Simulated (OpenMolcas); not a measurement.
# Ag⁵⁺ among point charges: CASSCF and CASPT2 levels and susceptibility, part 2 of 2

How does a field of 6 point charges split the states of Ag⁵⁺, and what χT follows?

OpenMolcas 26.06; ANO-RCC-VDZP, DKH2, active space 6 electrons in 5 orbitals (4d), orbitals: per spin and parity. Surroundings: 6 point charges of -1.7 e arranged as a tetragonal octahedron (D4h), 1.91 Å from the ion, with the axial distance 1.719 Å. Earlier steps stand in the parts before.

### Step 7. CASPT2: IPEA 0.25, imaginary shift 0.1 (closed shells correlated: 4s 4p)

Input file a.inp:

```
>>> COPY JOB001 $Project.JobIph
&CASPT2
Multistate=5 1 2 3 4 5
NoMult
Frozen=8 6
IPEA=0.25
Imaginary=0.1
MaxIter=60
WThr=0.0 0.3 0.05
PrWF=0.5
NoMix
>>> COPY JOB002 $Project.JobIph
&CASPT2
Multistate=45 1 2 3 4 5 6 7 8 9 10 11 12 13 14 15 16 17 18 19 20 21 22
23 24 25 26 27 28 29 30 31 32 33 34 35 36 37 38 39 40 41 42 43 44 45
NoMult
Frozen=8 6
IPEA=0.25
Imaginary=0.1
MaxIter=60
WThr=0.0 0.3 0.05
PrWF=0.5
NoMix
>>> COPY JOB003 $Project.JobIph
&CASPT2
Multistate=50 1 2 3 4 5 6 7 8 9 10 11 12 13 14 15 16 17 18 19 20 21 22
23 24 25 26 27 28 29 30 31 32 33 34 35 36 37 38 39 40 41 42 43 44 45 46
47 48 49 50
NoMult
Frozen=8 6
IPEA=0.25
Imaginary=0.1
MaxIter=60
WThr=0.0 0.3 0.05
PrWF=0.5
NoMix
```

Log:

```text
Orbital specifications:
      -----------------------

      Symmetry species                           1   2
                                                ag  au
      Frozen orbitals                            8   6
      Inactive orbitals                          1   3
      Active orbitals                            5   0
      Secondary orbitals                         7  13
      Deleted orbitals                           0   0
      Number of basis functions                 21  22
Type of calculation                        SS-CASPT2
      Fock operator                              state-specific
      IPEA shift                                 0.25
      Real shift                                 0.00
      Imaginary shift                            0.10
      The input orbitals will be transformed to quasi-canonical
Reference energy:       -5320.1406059863
      E2 (Non-variational):      -0.2122081421
      Shift correction:          -0.0000621805
      E2 (Variational):          -0.2122703226
      Total energy:           -5320.3528763089
      Residual norm:              0.0000000483
      Reference weight:           0.96602
      Contributions to the CASPT2 correlation energy
      Active & Virtual Only:         -0.0597204851
      One Inactive Excited:          -0.1051939969
      Two Inactive Excited:          -0.0472936601
Reference energy:       -5320.1268687352
      E2 (Non-variational):      -0.2120181662
      Shift correction:          -0.0000618663
      E2 (Variational):          -0.2120800325
      Total energy:           -5320.3389487677
      Residual norm:              0.0000000436
      Reference weight:           0.96607
      Contributions to the CASPT2 correlation energy
      Active & Virtual Only:         -0.0595689969
      One Inactive Excited:          -0.1051005072
      Two Inactive Excited:          -0.0473486622
::    CASPT2 Root  1     Total energy:  -5320.35287631
::    CASPT2 Root  2     Total energy:  -5320.33894877
::    CASPT2 Root  3     Total energy:  -5320.33894877
::    CASPT2 Root  4     Total energy:  -5320.32790731
::    CASPT2 Root  5     Total energy:  -5320.30073024
Orbital specifications:
      -----------------------

      Symmetry species                           1   2
                                                ag  au
      Frozen orbitals                            8   6
      Inactive orbitals                          1   3
      Active orbitals                            5   0
      Secondary orbitals                         7  13
      Deleted orbitals                           0   0
      Number of basis functions                 21  22
Type of calculation                        SS-CASPT2
      Fock operator                              state-specific
      IPEA shift                                 0.25
      Real shift                                 0.00
      Imaginary shift                            0.10
      The input orbitals will be transformed to quasi-canonical
Reference energy:       -5320.0482360067
      E2 (Non-variational):      -0.2157798491
      Shift correction:          -0.0000605154
      E2 (Variational):          -0.2158403646
      Total energy:           -5320.2640763713
      Residual norm:              0.0000003747
      Reference weight:           0.96605
      Contributions to the CASPT2 correlation energy
      Active & Virtual Only:         -0.0596922796
      One Inactive Excited:          -0.1082023030
      Two Inactive Excited:          -0.0478852664
Reference energy:       -5320.0472835721
      E2 (Non-variational):      -0.2165318889
      Shift correction:          -0.0000616015
      E2 (Variational):          -0.2165934904
      Total energy:           -5320.2638770625
      Residual norm:              0.0000004259
      Reference weight:           0.96573
      Contributions to the CASPT2 correlation energy
      Active & Virtual Only:         -0.0598683601
      One Inactive Excited:          -0.1089744940
      Two Inactive Excited:          -0.0476890348
::    CASPT2 Root  1     Total energy:  -5320.26407637
::    CASPT2 Root  2     Total energy:  -5320.26387706
::    CASPT2 Root  3     Total energy:  -5320.26387706
::    CASPT2 Root  4     Total energy:  -5320.24868300
::    CASPT2 Root  5     Total energy:  -5320.24861741
::    CASPT2 Root  6     Total energy:  -5320.24861741
::    CASPT2 Root  7     Total energy:  -5320.24480564
::    CASPT2 Root  8     Total energy:  -5320.24480564
::    CASPT2 Root  9     Total energy:  -5320.24404541
::    CASPT2 Root 10     Total energy:  -5320.23579730
::    CASPT2 Root 11     Total energy:  -5320.22633671
::    CASPT2 Root 12     Total energy:  -5320.23029810
::    CASPT2 Root 13     Total energy:  -5320.23187852
::    CASPT2 Root 14     Total energy:  -5320.23187852
::    CASPT2 Root 15     Total energy:  -5320.22816463
::    CASPT2 Root 16     Total energy:  -5320.22816463
::    CASPT2 Root 17     Total energy:  -5320.22219207
::    CASPT2 Root 18     Total energy:  -5320.22225491
::    CASPT2 Root 19     Total energy:  -5320.21989410
::    CASPT2 Root 20     Total energy:  -5320.21522191
::    CASPT2 Root 21     Total energy:  -5320.21469494
::    CASPT2 Root 22     Total energy:  -5320.21469494
::    CASPT2 Root 23     Total energy:  -5320.20847091
::    CASPT2 Root 24     Total energy:  -5320.20426347
::    CASPT2 Root 25     Total energy:  -5320.20426347
::    CASPT2 Root 26     Total energy:  -5320.20451060
::    CASPT2 Root 27     Total energy:  -5320.18956401
::    CASPT2 Root 28     Total energy:  -5320.19075093
::    CASPT2 Root 29     Total energy:  -5320.19075093
::    CASPT2 Root 30     Total energy:  -5320.18303550
Orbital specifications:
      -----------------------

      Symmetry species                           1   2
                                                ag  au
      Frozen orbitals                            8   6
      Inactive orbitals                          1   3
      Active orbitals                            5   0
      Secondary orbitals                         7  13
      Deleted orbitals                           0   0
      Number of basis functions                 21  22
Type of calculation                        SS-CASPT2
      Fock operator                              state-specific
      IPEA shift                                 0.25
      Real shift                                 0.00
      Imaginary shift                            0.10
      The input orbitals will be transformed to quasi-canonical
Reference energy:       -5320.0149374442
      E2 (Non-variational):      -0.2136505576
      Shift correction:          -0.0000576910
      E2 (Variational):          -0.2137082486
      Total energy:           -5320.2286456929
      Residual norm:              0.0000001453
      Reference weight:           0.96698
      Contributions to the CASPT2 correlation energy
      Active & Virtual Only:         -0.0590380265
      One Inactive Excited:          -0.1067993285
      Two Inactive Excited:          -0.0478132026
Reference energy:       -5319.9988202154
      E2 (Non-variational):      -0.2152717988
      Shift correction:          -0.0000600916
      E2 (Variational):          -0.2153318904
      Total energy:           -5320.2141521058
      Residual norm:              0.0000002356
      Reference weight:           0.96619
      Contributions to the CASPT2 correlation energy
      Active & Virtual Only:         -0.0583013171
      One Inactive Excited:          -0.1116445939
      Two Inactive Excited:          -0.0453258878
::    CASPT2 Root  1     Total energy:  -5320.22864569
::    CASPT2 Root  2     Total energy:  -5320.21415211
::    CASPT2 Root  3     Total energy:  -5320.21309492
::    CASPT2 Root  4     Total energy:  -5320.21309492
::    CASPT2 Root  5     Total energy:  -5320.19897156
::    CASPT2 Root  6     Total energy:  -5320.19655827
::    CASPT2 Root  7     Total energy:  -5320.19419077
::    CASPT2 Root  8     Total energy:  -5320.19419077
::    CASPT2 Root  9     Total energy:  -5320.18706236
::    CASPT2 Root 10     Total energy:  -5320.18706236
::    CASPT2 Root 11     Total energy:  -5320.18597401
::    CASPT2 Root 12     Total energy:  -5320.18212337
::    CASPT2 Root 13     Total energy:  -5320.18154319
::    CASPT2 Root 14     Total energy:  -5320.17880083
::    CASPT2 Root 15     Total energy:  -5320.17098977
::    CASPT2 Root 16     Total energy:  -5320.17098977
::    CASPT2 Root 17     Total energy:  -5320.16607942
::    CASPT2 Root 18     Total energy:  -5320.16500439
::    CASPT2 Root 19     Total energy:  -5320.16561982
::    CASPT2 Root 20     Total energy:  -5320.16561982
::    CASPT2 Root 21     Total energy:  -5320.16336900
::    CASPT2 Root 22     Total energy:  -5320.15532070
::    CASPT2 Root 23     Total energy:  -5320.16063766
::    CASPT2 Root 24     Total energy:  -5320.16063766
::    CASPT2 Root 25     Total energy:  -5320.14487167
::    CASPT2 Root 26     Total energy:  -5320.15079447
::    CASPT2 Root 27     Total energy:  -5320.14202965
::    CASPT2 Root 28     Total energy:  -5320.13286809
::    CASPT2 Root 29     Total energy:  -5320.12880680
::    CASPT2 Root 30     Total energy:  -5320.11833914
```

This run took 5.2 s in all on 1 thread, shared host.

SS-CASPT2: lowest energy less the reference's lowest, -0.2123 hartree; reference weights 0.958 to 0.967.

Spin-free states, with their symmetry labels:

```
state  degeneracy  E (cm-1)  free-ion L (%)
  5B2           1         0         D (100)
   5E           2      3057         D (100)
  5B1           1      5480         D (100)
  5A1           1     11445         D (100)
  3A2           1     19489          H (62)
   3E           2     19533          H (55)
  3B2           1     22868          H (84)
   3E           2     22882          H (68)
   3E           2     23719          H (68)
  3A2           1     23886          H (55)
  3A1           1     25696          H (62)
   3E           2     26556          P (35)
  3B2           1     26903          G (68)
  1A1           1     27265          G (48)
   3E           2     27371          G (43)
  3B1           1     27772          H (96)
  3A2           1     28668          F (37)
  3A2           1     28682          H (57)
  3B1           1     29186          F (65)
  3B2           1     30212          F (45)
   3E           2     30327          F (75)
  1A2           1     30446          I (62)
   1E           2     30678          I (67)
  3B1           1     31693          G (70)
```

With spin-orbit coupling:

| E (cm-1) | Degeneracy | Label | 2S+1 | g |
| --- | --- | --- | --- | --- |
| 0 | 1 | A1 | 5 |  |
| 34 | 1 | A2 | 5 |  |
| 340 | 2 | E | 5 | 0.00 0.00 5.94 |
| 510 | 1 | B2 | 5 |  |
| 2670 | 1 | B1 | 5 |  |
| 2920 | 2 | E | 5 | 0.00 0.00 2.65 |
| 3460 | 1 | A1 | 5 |  |
| 3890 | 2 | E | 5 | 0.00 0.00 4.49 |
| 4010 | 1 | B2 | 5 |  |
| 4680 | 1 | A2 | 5 |  |
| 5130 | 2 | E | 5 | 0.00 0.00 5.37 |
| 7200 | 1 | B1 | 5 |  |
| 7290 | 2 | E | 5 | 0.00 0.00 2.24 |
| 7460 | 1 | A1 | 5 |  |
| 7570 | 1 | A2 | 5 |  |
| 12690 | 1 | B2 | 5 |  |
| 12700 | 1 | B1 | 5 |  |
| 12930 | 2 | E | 5 | 0.00 0.00 3.93 |
| 12960 | 1 | A1 | 5 |  |
| 18280 | 1 | A1 | 3 |  |
| 18910 | 1 | A2 | 3 |  |
| 18960 | 1 | A1 | 3 |  |
| 19410 | 2 | E | 3 | 0.00 0.00 1.83 |
| 20360 | 1 | B1 | 3 |  |

Powder χT (cm³ K/mol): 0.29 at 2 K, 0.72 at 5 K, 1.42 at 10 K, 2.43 at 20 K, 3.40 at 50 K, 3.83 at 100 K, 4.05 at 150 K, 4.19 at 200 K, 4.27 at 250 K, 4.33 at 300 K.

### Step 8. The methods side by side

A. CASSCF
B. SS-CASPT2, IPEA 0.25, imaginary shift 0.1 (closed shells correlated: 4s 4p)

| method | ground state | first state of that spin (cm-1) | first gap with spin-orbit (cm-1) | χT at 300 K |
| --- | --- | --- | --- | --- |
| A | 5B2 | 5E 3015 | 29.6 | 4.37 |
| B | 5B2 | 5E 3057 | 33.9 | 4.33 |

### Step 9. Results

This closing draws on all 2 parts.

```
                                            quantity                                                                        value
                                              method  SS-CASPT2, IPEA 0.25, imaginary shift 0.1 (closed shells correlated: 4s 4p)
                              spin-free ground state                                              5B2, 1-fold in its orbital part
first state of the same spin within the active space                                                              5E at 3060 cm⁻¹
                                        lowest level                                                                    1-fold A1
                                          next level                                                                    33.9 cm⁻¹
                                         χT at 300 K                                                               4.33 cm³ K/mol
                           effective moment at 300 K                                                                      5.88 μB
```

Cost by method:

| method | time of its own steps | time with the reference |
| --- | --- | --- |
| A. CASSCF | 28 s | 28 s |
| B. SS-CASPT2, IPEA 0.25, imaginary shift 0.1, +4s 4p | 5.2 s | 33 s |

Times are of one thread on a shared host.

What this shows: The spin-free ground state (5B2) comes to 100 % from free-ion D terms and keeps the highest spin of the shell. χT at 300 K is 4.33, against 3.01 cm³ K/mol for the spin alone, so orbital moment adds to it. An active space of the d shell alone favours high spin; real ions in strong fields can be low spin. The field of point charges can differ much from that of real complexes. With metal d orbitals alone active, the gaps between spin states are rough; where two lie within a few thousand cm-1, their order is open. Point charges carry no covalency, so the field is a model and not that of real ligands.
